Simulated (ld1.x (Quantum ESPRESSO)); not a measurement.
# Pseudopotential generation for zirconium: ultrasoft, LDA (PW92), part 2 of 2

Aim: build the potential from the settings below, then test how well it stands in for the atom: other configurations, scattering, ghost states and the plane-wave cutoff that it needs.

ld1.x (Quantum ESPRESSO) 7.5; LDA (PW92), scalar-relativistic. The steps go on from the part before.

### Step 3. Transferability test

File Zr.test.in:

```
 &input
   title='Zr', zed=40., rel=1, dft='PW', iswitch=2,
   config='[Kr] 4d2 5s2 5p0'
 /
 &test
   file_pseudo='Zr.UPF', nconf=10,
   configts(1)='4d2 5s2 5p0',
   configts(2)='4d2 5s1 5p0',
   configts(3)='4d2 5s0 5p0',
   configts(4)='4d1 5s0 5p0',
   configts(5)='4d2.5 5s1.5 5p0',
   configts(6)='4d3 5s1 5p0',
   configts(7)='4d3 5s0 5p0',
   configts(8)='4d2 5s1 5p1',
   configts(9)='4d2 5s2 5p0', lsdts(9)=1,
   configts(10)='4d2 5s1 5p0', lsdts(10)=1
 /
```

Started as:

```bash
ld1.x < Zr.test.in > Zr.test.out
```

Zr.test.out, the pseudopotential blocks:

```text
     ---------------------- Testing the pseudopotential ----------------------

     Zr
     scalar relativistic calculation

     atomic number is 40.00   valence charge is  4.00
     dft =PW   lsd =0 sic =0 latt =0  beta=0.20 tr2=1.0E-14
     mesh =1225 r(mesh) = 100.59681 xmin = -7.00 dx = 0.01250

     n l     nl             e AE (Ry)        e PS (Ry)    De AE-PS (Ry)
     3 2     4D   1( 2.00)       -0.27451       -0.27450       -0.00000
     1 0     5S   1( 2.00)       -0.33729       -0.33729        0.00000
     2 1     5P   1( 0.00)       -0.11369       -0.11369        0.00000

     eps = 1.6E-16  iter =  3

     Etot =   -7189.194867 Ry,   -3594.597433 Ha,  -97813.979158 eV
     Etotps =   -23.543869 Ry,     -11.771934 Ha,    -320.330653 eV

     Ekin =       5.724894 Ry,       2.862447 Ha,      77.891150 eV
     Encl =     -14.518910 Ry,      -7.259455 Ha,    -197.539831 eV
     Ehrt =       4.850379 Ry,       2.425189 Ha,      65.992762 eV
     Ecxc =     -20.428965 Ry,     -10.214482 Ha,    -277.950223 eV
     (Ecc =     -17.733040 Ry,      -8.866520 Ha,    -241.270298 eV)
     Epseu=       0.828733 Ry,       0.414367 Ha,      11.275489 eV

     ---------------------- End of pseudopotential test ----------------------

     ---------------------- Testing the pseudopotential ----------------------

     Zr
     scalar relativistic calculation

     atomic number is 40.00   valence charge is  4.00
     dft =PW   lsd =0 sic =0 latt =0  beta=0.20 tr2=1.0E-14
     mesh =1225 r(mesh) = 100.59681 xmin = -7.00 dx = 0.01250

     n l     nl             e AE (Ry)        e PS (Ry)    De AE-PS (Ry)
     3 2     4D   1( 2.00)       -0.74861       -0.74855       -0.00007
     1 0     5S   1( 1.00)       -0.75089       -0.75172        0.00082
     2 1     5P   1( 0.00)       -0.47292       -0.47384        0.00092

     eps = 2.0E-15  iter =  7

     Etot =   -7188.655016 Ry,   -3594.327508 Ha,  -97806.634111 eV
     Etotps =   -23.003630 Ry,     -11.501815 Ha,    -312.980336 eV
     dEtot_ae =       0.539851 Ry
     dEtot_ps =       0.540238 Ry,   Delta E=      -0.000387 Ry

     Ekin =       5.975355 Ry,       2.987678 Ha,      81.298848 eV
     Encl =     -12.597302 Ry,      -6.298651 Ha,    -171.395024 eV
     Ehrt =       3.188775 Ry,       1.594388 Ha,      43.385496 eV
     Ecxc =     -20.107784 Ry,     -10.053892 Ha,    -273.580336 eV
     (Ecc =     -17.733040 Ry,      -8.866520 Ha,    -241.270298 eV)
     Epseu=       0.537325 Ry,       0.268663 Ha,       7.310680 eV

     ---------------------- End of pseudopotential test ----------------------

     ---------------------- Testing the pseudopotential ----------------------

     Zr
     scalar relativistic calculation

     atomic number is 40.00   valence charge is  4.00
     dft =PW   lsd =0 sic =0 latt =0  beta=0.20 tr2=1.0E-14
     mesh =1225 r(mesh) = 100.59681 xmin = -7.00 dx = 0.01250

     n l     nl             e AE (Ry)        e PS (Ry)    De AE-PS (Ry)
     3 2     4D   1( 2.00)       -1.28705       -1.28863        0.00159
     1 0     5S   1( 0.00)       -1.19564       -1.19970        0.00405
     2 1     5P   1( 0.00)       -0.86299       -0.86778        0.00478

     eps = 9.2E-15  iter =  5

     Etot =   -7187.682291 Ry,   -3593.841146 Ha,  -97793.399520 eV
     Etotps =   -22.028723 Ry,     -11.014362 Ha,    -299.716049 eV
     dEtot_ae =       1.512575 Ry
     dEtot_ps =       1.515145 Ry,   Delta E=      -0.002570 Ry

     Ekin =       6.165744 Ry,       3.082872 Ha,      83.889221 eV
     Encl =     -10.367021 Ry,      -5.183510 Ha,    -141.050504 eV
     Ehrt =       1.798789 Ry,       0.899394 Ha,      24.473770 eV
     Ecxc =     -19.766024 Ry,      -9.883012 Ha,    -268.930452 eV
     (Ecc =     -17.733040 Ry,      -8.866520 Ha,    -241.270298 eV)
     Epseu=       0.139788 Ry,       0.069894 Ha,       1.901916 eV

     ---------------------- End of pseudopotential test ----------------------

     ---------------------- Testing the pseudopotential ----------------------

     Zr
     scalar relativistic calculation

     atomic number is 40.00   valence charge is  4.00
     dft =PW   lsd =0 sic =0 latt =0  beta=0.20 tr2=1.0E-14
     mesh =1225 r(mesh) = 100.59681 xmin = -7.00 dx = 0.01250

     n l     nl             e AE (Ry)        e PS (Ry)    De AE-PS (Ry)
     3 2     4D   1( 1.00)       -2.08577       -2.12620        0.04043  !
     1 0     5S   1( 0.00)       -1.79152       -1.80235        0.01083  !
     2 1     5P   1( 0.00)       -1.38883       -1.38499       -0.00384

     eps = 5.2E-15  iter =  5

     Etot =   -7186.005071 Ry,   -3593.002535 Ha,  -97770.579771 eV
     Etotps =   -20.333220 Ry,     -10.166610 Ha,    -276.647550 eV
     dEtot_ae =       3.189796 Ry
     dEtot_ps =       3.210649 Ry,   Delta E=      -0.020853 Ry

     Ekin =       3.580918 Ry,       1.790459 Ha,      48.720868 eV
     Encl =      -5.663368 Ry,      -2.831684 Ha,     -77.054050 eV
     Ehrt =       0.495570 Ry,       0.247785 Ha,       6.742567 eV
     Ecxc =     -18.847584 Ry,      -9.423792 Ha,    -256.434441 eV
     (Ecc =     -17.733040 Ry,      -8.866520 Ha,    -241.270298 eV)
     Epseu=       0.101245 Ry,       0.050622 Ha,       1.377505 eV

     ---------------------- End of pseudopotential test ----------------------

     ---------------------- Testing the pseudopotential ----------------------

     Zr
     scalar relativistic calculation

     atomic number is 40.00   valence charge is  4.00
     dft =PW   lsd =0 sic =0 latt =0  beta=0.20 tr2=1.0E-14
     mesh =1225 r(mesh) = 100.59681 xmin = -7.00 dx = 0.01250

     n l     nl             e AE (Ry)        e PS (Ry)    De AE-PS (Ry)
     3 2     4D   1( 2.50)       -0.22436       -0.22078       -0.00358
     1 0     5S   1( 1.50)       -0.31507       -0.31602        0.00095
     2 1     5P   1( 0.00)       -0.10250       -0.10363        0.00113

     eps = 2.8E-15  iter = 10

     Etot =   -7189.156346 Ry,   -3594.578173 Ha,  -97813.455059 eV
     Etotps =   -23.504026 Ry,     -11.752013 Ha,    -319.788564 eV
     dEtot_ae =       0.038521 Ry
     dEtot_ps =       0.039843 Ry,   Delta E=      -0.001322 Ry

     Ekin =       6.509827 Ry,       3.254914 Ha,      88.570715 eV
     Encl =     -15.096583 Ry,      -7.548292 Ha,    -205.399476 eV
     Ehrt =       5.001696 Ry,       2.500848 Ha,      68.051542 eV
     Ecxc =     -20.561409 Ry,     -10.280705 Ha,    -279.752227 eV
     (Ecc =     -17.733040 Ry,      -8.866520 Ha,    -241.270298 eV)
     Epseu=       0.642443 Ry,       0.321222 Ha,       8.740883 eV

     ---------------------- End of pseudopotential test ----------------------

     ---------------------- Testing the pseudopotential ----------------------

     Zr
     scalar relativistic calculation

     atomic number is 40.00   valence charge is  4.00
     dft =PW   lsd =0 sic =0 latt =0  beta=0.20 tr2=1.0E-14
     mesh =1225 r(mesh) = 100.59681 xmin = -7.00 dx = 0.01250

     n l     nl             e AE (Ry)        e PS (Ry)    De AE-PS (Ry)
     3 2     4D   1( 3.00)       -0.18260       -0.17855       -0.00406
     1 0     5S   1( 1.00)       -0.29613       -0.29878        0.00266
     2 1     5P   1( 0.00)       -0.09342       -0.09589        0.00247

     eps = 2.7E-15  iter = 10

     Etot =   -7189.105148 Ry,   -3594.552574 Ha,  -97812.758469 eV
     Etotps =   -23.449873 Ry,     -11.724936 Ha,    -319.051775 eV
     dEtot_ae =       0.089719 Ry
     dEtot_ps =       0.093996 Ry,   Delta E=      -0.004277 Ry

     Ekin =       7.182192 Ry,       3.591096 Ha,      97.718702 eV
     Encl =     -15.561542 Ry,      -7.780771 Ha,    -211.725562 eV
     Ehrt =       5.134690 Ry,       2.567345 Ha,      69.861013 eV
     Ecxc =     -20.670331 Ry,     -10.335165 Ha,    -281.234178 eV
     (Ecc =     -17.733040 Ry,      -8.866520 Ha,    -241.270298 eV)
     Epseu=       0.465118 Ry,       0.232559 Ha,       6.328250 eV

     ---------------------- End of pseudopotential test ----------------------

     ---------------------- Testing the pseudopotential ----------------------

     Zr
     scalar relativistic calculation

     atomic number is 40.00   valence charge is  4.00
     dft =PW   lsd =0 sic =0 latt =0  beta=0.20 tr2=1.0E-14
     mesh =1225 r(mesh) = 100.59681 xmin = -7.00 dx = 0.01250

     n l     nl             e AE (Ry)        e PS (Ry)    De AE-PS (Ry)
     3 2     4D   1( 3.00)       -0.61643       -0.60917       -0.00726  !
     1 0     5S   1( 0.00)       -0.67811       -0.68232        0.00421
     2 1     5P   1( 0.00)       -0.41878       -0.42453        0.00575  !

     eps = 5.4E-15  iter =  8

     Etot =   -7188.621687 Ry,   -3594.310843 Ha,  -97806.180647 eV
     Etotps =   -22.963113 Ry,     -11.481556 Ha,    -312.429067 eV
     dEtot_ae =       0.573180 Ry
     dEtot_ps =       0.580756 Ry,   Delta E=      -0.007576 Ry

     Ekin =       7.704362 Ry,       3.852181 Ha,     104.823180 eV
     Encl =     -13.937736 Ry,      -6.968868 Ha,    -189.632554 eV
     Ehrt =       3.565638 Ry,       1.782819 Ha,      48.512970 eV
     Ecxc =     -20.438707 Ry,     -10.219353 Ha,    -278.082775 eV
     (Ecc =     -17.733040 Ry,      -8.866520 Ha,    -241.270298 eV)
     Epseu=       0.143331 Ry,       0.071665 Ha,       1.950111 eV

     ---------------------- End of pseudopotential test ----------------------

     ---------------------- Testing the pseudopotential ----------------------

     Zr
     scalar relativistic calculation

     atomic number is 40.00   valence charge is  4.00
     dft =PW   lsd =0 sic =0 latt =0  beta=0.20 tr2=1.0E-14
     mesh =1225 r(mesh) = 100.59681 xmin = -7.00 dx = 0.01250

     n l     nl             e AE (Ry)        e PS (Ry)    De AE-PS (Ry)
     3 2     4D   1( 2.00)       -0.35286       -0.35465        0.00179
     1 0     5S   1( 1.00)       -0.39197       -0.39221        0.00024
     2 1     5P   1( 1.00)       -0.15711       -0.15694       -0.00017

     eps = 4.4E-15  iter = 12

     Etot =   -7188.965935 Ry,   -3594.482967 Ha,  -97810.864380 eV
     Etotps =   -23.314728 Ry,     -11.657364 Ha,    -317.213031 eV
     dEtot_ae =       0.228932 Ry
     dEtot_ps =       0.229141 Ry,   Delta E=      -0.000209 Ry

     Ekin =       6.016058 Ry,       3.008029 Ha,      81.852634 eV
     Encl =     -14.141468 Ry,      -7.070734 Ha,    -192.404475 eV
     Ehrt =       4.566459 Ry,       2.283229 Ha,      62.129836 eV
     Ecxc =     -20.336281 Ry,     -10.168141 Ha,    -276.689199 eV
     (Ecc =     -17.733040 Ry,      -8.866520 Ha,    -241.270298 eV)
     Epseu=       0.580505 Ry,       0.290252 Ha,       7.898173 eV

     ---------------------- End of pseudopotential test ----------------------

     ---------------------- Testing the pseudopotential ----------------------

     Zr
     scalar relativistic calculation

     atomic number is 40.00   valence charge is  4.00
     dft =PW   lsd =1 sic =0 latt =0  beta=0.20 tr2=1.0E-14
     mesh =1225 r(mesh) = 100.59681 xmin = -7.00 dx = 0.01250

     n l     nl             e AE (Ry)        e PS (Ry)    De AE-PS (Ry)
     3 2     4D   1( 2.00)       -0.30471       -0.30440       -0.00031
     1 0     5S   1( 1.00)       -0.35568       -0.35657        0.00089
     2 1     5P   1( 0.00)       -0.12281       -0.12350        0.00069
     3 2     4D   2( 0.00)       -0.22886       -0.22870       -0.00016
     1 0     5S   2( 1.00)       -0.31133       -0.31060       -0.00073
     2 1     5P   2( 0.00)       -0.10156       -0.10115       -0.00041

     eps = 6.7E-15  iter =  7

     Etot =   -7189.232701 Ry,   -3594.616350 Ha,  -97814.493918 eV
     Etotps =   -23.581641 Ry,     -11.790820 Ha,    -320.844565 eV
     dEtot_ae =      -0.037834 Ry
     dEtot_ps =      -0.037772 Ry,   Delta E=      -0.000062 Ry

     Ekin =       5.786288 Ry,       2.893144 Ha,      78.726453 eV
     Encl =     -14.574650 Ry,      -7.287325 Ha,    -198.298211 eV
     Ehrt =       4.864919 Ry,       2.432459 Ha,      66.190595 eV
     Ecxc =     -20.480888 Ry,     -10.240444 Ha,    -278.656678 eV
     (Ecc =     -17.733040 Ry,      -8.866520 Ha,    -241.270298 eV)
     Epseu=       0.822691 Ry,       0.411345 Ha,      11.193277 eV

     ---------------------- End of pseudopotential test ----------------------

     ---------------------- Testing the pseudopotential ----------------------

     Zr
     scalar relativistic calculation

     atomic number is 40.00   valence charge is  4.00
     dft =PW   lsd =1 sic =0 latt =0  beta=0.20 tr2=1.0E-14
     mesh =1225 r(mesh) = 100.59681 xmin = -7.00 dx = 0.01250

     n l     nl             e AE (Ry)        e PS (Ry)    De AE-PS (Ry)
     3 2     4D   1( 2.00)       -0.79028       -0.79072        0.00044
     1 0     5S   1( 1.00)       -0.78917       -0.79065        0.00148
     2 1     5P   1( 0.00)       -0.50032       -0.50257        0.00225
     3 2     4D   2( 0.00)       -0.67478       -0.67461       -0.00018
     1 0     5S   2( 0.00)       -0.67403       -0.67426        0.00023
     2 1     5P   2( 0.00)       -0.41264       -0.41219       -0.00045

     eps = 2.9E-15  iter =  9

     Etot =   -7188.738269 Ry,   -3594.369135 Ha,  -97807.766833 eV
     Etotps =   -23.087761 Ry,     -11.543881 Ha,    -314.124994 eV
     dEtot_ae =       0.456597 Ry
     dEtot_ps =       0.456108 Ry,   Delta E=       0.000490 Ry

     Ekin =       5.980945 Ry,       2.990473 Ha,      81.374905 eV
     Encl =     -12.624992 Ry,      -6.312496 Ha,    -171.771766 eV
     Ehrt =       3.210235 Ry,       1.605117 Ha,      43.677467 eV
     Ecxc =     -20.200985 Ry,     -10.100493 Ha,    -274.848406 eV
     (Ecc =     -17.733040 Ry,      -8.866520 Ha,    -241.270298 eV)
     Epseu=       0.547036 Ry,       0.273518 Ha,       7.442806 eV

     ---------------------- End of pseudopotential test ----------------------
```

Excitation and ionisation energies from 4d2 5s2 5p0, with the error of the potential. Spin-polarised rows fill open shells by Hund's rule and count from the unpolarised reference.

```tsv
valence configuration	charge	ΔE all-electron (eV)	error AE − PS (meV)
4d2 5s1 5p0	+1	7.345	-5.3
4d2 5s0 5p0	+2	20.580	-35
4d1 5s0 5p0	+3	43.399	-284
4d2.5 5s1.5 5p0	0	0.524	-18
4d3 5s1 5p0	0	1.221	-58
4d3 5s0 5p0	+1	7.799	-103
4d2 5s1 5p1	0	3.115	-2.8
4d2 5s2 5p0 (spin-polarised)	0	-0.515	-0.8
4d2 5s1 5p0 (spin-polarised)	+1	6.212	+6.7
```

### Step 4. Does it scatter like the atom?

Taken from the files of the generation run. The phase is arctan(r·u′/u) with u = r·R, unwrapped, with energies in Ry. A pole is an energy at which the radial function vanishes at the test radius. The pseudo phase is shifted by a multiple of π to meet the all-electron one at the reference energy. Levels narrower than the energy grid can be missing from the poles. The last column is the largest difference on the grid between −1 and +1 Ry.

```tsv
channel	radius (bohr)	reference (Ry)	poles AE	poles PS	window around the reference with phases within 0.05 rad (Ry)	largest difference near zero (rad)
s	5.04	-0.34	-0.14, 1.84, 4.92	-0.14, 1.81, 3.78	below 2.6	0.002
p	5.04	-0.11	0.28, 2.37	0.27, 2.32	below 0.8	0.090
d	5.04	-0.27	-0.24, 1.14, 3.44	-0.24, 1.14, 3.45	below 4.8	0.000
```

Phases (rad) along the scan:

```
E (Ry)    p AE    p PS    d AE    d PS
 -2.00   1.422   1.422   1.429   1.429
 -1.52   1.396   1.396   1.408   1.408
 -1.04   1.349   1.348   1.372   1.372
 -0.56   1.216   1.214   1.279   1.279
 -0.08  -0.847  -0.847  -1.847  -1.847
  0.40  -1.634  -1.645  -3.295  -3.295
  0.88  -1.918  -2.008  -4.605  -4.606
  1.36  -4.155  -4.327  -4.776  -4.776
  1.84  -4.605  -4.626  -4.990  -4.990
  2.32  -4.704  -4.712  -7.282  -7.282
  2.80  -4.773  -4.776  -7.743  -7.743
  3.28  -4.878  -4.878  -7.833  -7.833
  3.76  -5.637  -5.741  -7.891  -7.891
  4.24  -7.631  -7.670  -7.964  -7.963
  4.72  -7.774  -7.799  -8.227  -8.212
```

### Step 5. Plane-wave convergence, by spherical Bessel functions

A separate test, outside the generator: the pseudo-atom's Hamiltonian at the reference potential is diagonalised in spherical Bessel functions j_l(qr) that vanish at 20 bohr, with q² up to the cutoff.

All-electron valence levels (Ry): 5s -0.3373, 5p -0.1137, 4d -0.2745. The lowest levels of each channel (Ry) by cutoff; the last column sums, over occupied levels, occupation times the distance from the level at 400 Ry. A positive value at high cutoff is not a bound level.

```
cutoff (Ry)      s #1     s #2       p #1     p #2     d #1    f #1  Σ f·Δε (mRy)
          8  -11.4650  -0.3373    -0.1137   0.0458  -0.0802  0.1033         388.8
         10  -15.9483  -0.3373    -0.1137   0.0458  -0.1232  0.1033         302.8
         12  -18.6674  -0.3373    -0.1137   0.0452  -0.1680  0.1033         213.0
         15  -19.9417  -0.3373   -19.6900  -0.1137  -0.2078  0.1033         133.4
         18  -20.6991  -0.3373   -49.4938  -0.1137  -0.2483  0.1033          52.5
         25  -21.0342  -0.3373  -124.6313  -0.1137  -0.2698  0.1033           9.5
         30  -21.0801  -0.3373  -133.1841  -0.1137  -0.2737  0.1033           1.7
         35  -21.0858  -0.3373  -133.9113  -0.1137  -0.2743  0.1033           0.4
         40  -21.0895  -0.3373  -133.9589  -0.1137  -0.2744  0.1033           0.4
         45  -21.0916  -0.3373  -133.9746  -0.1137  -0.2744  0.1033           0.3
        400  -21.0926  -0.3373  -134.0139  -0.1137  -0.2745  0.1033           0.0
```

The sum stays within 10 mRy from 25 Ry and within 1 mRy from 35 Ry. The sum leaves out empty levels, which can need more. Ghost test: ghost states, bound below the all-electron valence or empty levels of the same l: p at -1823.4 eV, s at -287.0 eV.

### Step 6. Summary of results

What follows sums up all 2 parts.

```
                                                quantity                              value
               cutoffs for 10 and 1 mRy, occupied levels                    25 Ry and 35 Ry
                                            bound ghosts  p at -1823.35 eV, s at -286.98 eV
         largest test error (AE − PS), unpolarised tests          -284 meV, for 4d1 5s0 5p0
largest phase difference near zero energy, channels read                          0.090 rad
         lowest eigenvalue of the overlap (Bessel basis)                          0.002 (p)
               density cutoff estimated by the generator                             185 Ry
```

**Reading.** A bound ghost (p, s) makes it unfit for use: electrons can fall into a state that the atom doesn't have. The overlap operator is nearly singular (0.002). By total energies transferability is poor: the largest error is 284 meV on 43.4 eV, for 4d1 5s0 5p0. By its cutoff, 25 Ry for the looser tolerance, it is soft on the atom at that tolerance. The slowest occupied level is 4d: taken alone it needs 30 Ry to come within 1 mRy, against 6 Ry or less for 5s. These are tests on the free atom; a crystal test is still owed.

The run behind this needed 1.9 s of wall time on one thread of Arm Neoverse V2. The machine was shared with other jobs.
